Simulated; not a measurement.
**Cl₃H₃OSi (built from SMILES Cl[SiH](Cl)Cl.O): search for a transition state**

Wanted: the transition state of a four-centre ligand exchange (form Si1–O7, H2–H6 and break Si1–H2, H6–O7). The guess is relaxed with those distances held, a saddle search follows, and vibrations and two downhill relaxations check it.

Program: an electronic-structure code, Gaussian basis. Level of theory: PBE0-D4, def2-SVP first, then def2-TZVP. These are calculated values, not measurements.

152 further runs of the same task are left out: 152 set aside as unsound or not needed.

## (1) Starting geometry

The guess: 8 atoms, charge 0, spin multiplicity 1.

Atoms are counted from 1 here; the program's logs count them from 0.

Bond lengths: Si1–Cl3 2.090 Å, Si1–Cl4 2.031 Å, Si1–Cl5 2.030 Å, Si1–O7 1.777 Å, H6–O7 1.174 Å, O7–H8 0.980 Å. Angles: Cl3–Si1–Cl4 99.7°, Cl3–Si1–Cl5 100.0°, Cl3–Si1–O7 90.5°, Cl4–Si1–Cl5 117.9°, Cl4–Si1–O7 119.9°, Cl5–Si1–O7 118.2°, Si1–O7–H6 90.5°, Si1–O7–H8 127.6°, H6–O7–H8 141.8°.

As a file:

```csv
atom,x (Å),y (Å),z (Å)
Si1,-0.3113,0.2902,-0.4042
H2,-0.3552,0.8013,1.3636
Cl3,0.1937,-0.8306,-2.0940
Cl4,-2.3263,0.0385,-0.4146
Cl5,0.4220,2.1028,-0.9504
H6,0.4174,-0.1310,1.5625
O7,0.7061,-0.7552,0.6112
H8,1.2536,-1.5160,0.3259
```

Distances that are to change: Si1–O7 1.78 Å, H2–H6 1.23 Å, Si1–H2 1.84 Å, H6–O7 1.17 Å.

## (2) Relaxing the guess with the reacting distances held

File hold/in.yaml:

```yaml
crystal:
  periodic: [false, false, false]
  atoms:
    - {symbol: Si, position_ang: [-0.311300, 0.290200, -0.404200]}
    - {symbol: H, position_ang: [-0.355200, 0.801300, 1.363600]}
    - {symbol: Cl, position_ang: [0.193700, -0.830600, -2.094000]}
    - {symbol: Cl, position_ang: [-2.326300, 0.038500, -0.414600]}
    - {symbol: Cl, position_ang: [0.422000, 2.102800, -0.950400]}
    - {symbol: H, position_ang: [0.417400, -0.131000, 1.562500]}
    - {symbol: O, position_ang: [0.706100, -0.755200, 0.611200]}
    - {symbol: H, position_ang: [1.253600, -1.516000, 0.325900]}
basis:
  gaussian: {orbitals: def2-SVP}
hamiltonian: {xc: pbe0, dispersion: d4}
relax: {f_tol: 0.04, max_steps: 150, escape_saddle: false, constraints: [{distance: [0, 6]}, {distance: [1, 5]}, {distance: [0, 1]}, {distance: [5, 6]}]}
```

Run with:

```
> dft run in.yaml --threads 8 --pin off --events-out ev --progress --plain --max-ram 19148MiB
```

After this run come: A starting Hessian; Saddle search in the small basis; Saddle search in triple zeta; Checking the order of the point; Relaxing after a step of 0.30 Å one way along the mode; Relaxing after a step of 0.30 Å the other way along the mode.

Q: Predict the outcome of this session. Wanted: imaginary mode; barrier from the start side; barrier from the end side; energy of the step; pairs that change; zero-point energy at the saddle.

As calculated:

| quantity | value |
| --- | --- |
| imaginary mode | 1338i cm⁻¹ |
| barrier from the start side | 148.2 kJ/mol |
| barrier from the end side | 220.4 kJ/mol |
| energy of the step | -72.2 kJ/mol |
| pairs that change | Si1–O7 formed, H2–H6 formed, Si1–H2 broken, H6–O7 broken |
| zero-point energy at the saddle | 0.948 eV |

One imaginary mode, 1338i cm⁻¹, makes this a first-order saddle. It joins the planned start and end. At PBE0-D4/def2-TZVP the electronic barrier is 148.2 kJ/mol, about 60 kT at 298 K, and the step runs 72.2 kJ/mol downhill. The barrier is thin enough for tunnelling; the leading (Wigner) term alone is a factor of 2.7 at 298 K. A step off the saddle overshot and began above it in energy, so the link to its end is likely but not proven.

Cost: 160 of the runs behind this (inputs of 2 to 8 atoms) took 0.1 to 63 s of wall time each (median 1.5 s), on 8 threads of AMD EPYC 7B13. For example: PBE0-D4/def2-SVP (5 runs, 8 atoms), 0.6 to 24 s each; PBE0-D4/def2-TZVP relaxation (4 runs, 2 to 6 atoms), 0.15 to 6 s each; PBE0-D4/def2-TZVP vibrational analysis (7 runs, 2 to 8 atoms), 0.2 to 63 s each; PBE0-D4/def2-TZVP (2 runs, 8 atoms), 55 to 62 s each. Each time covers all that its run computed. The hosts were shared, so the times are rough. The program was a development build.
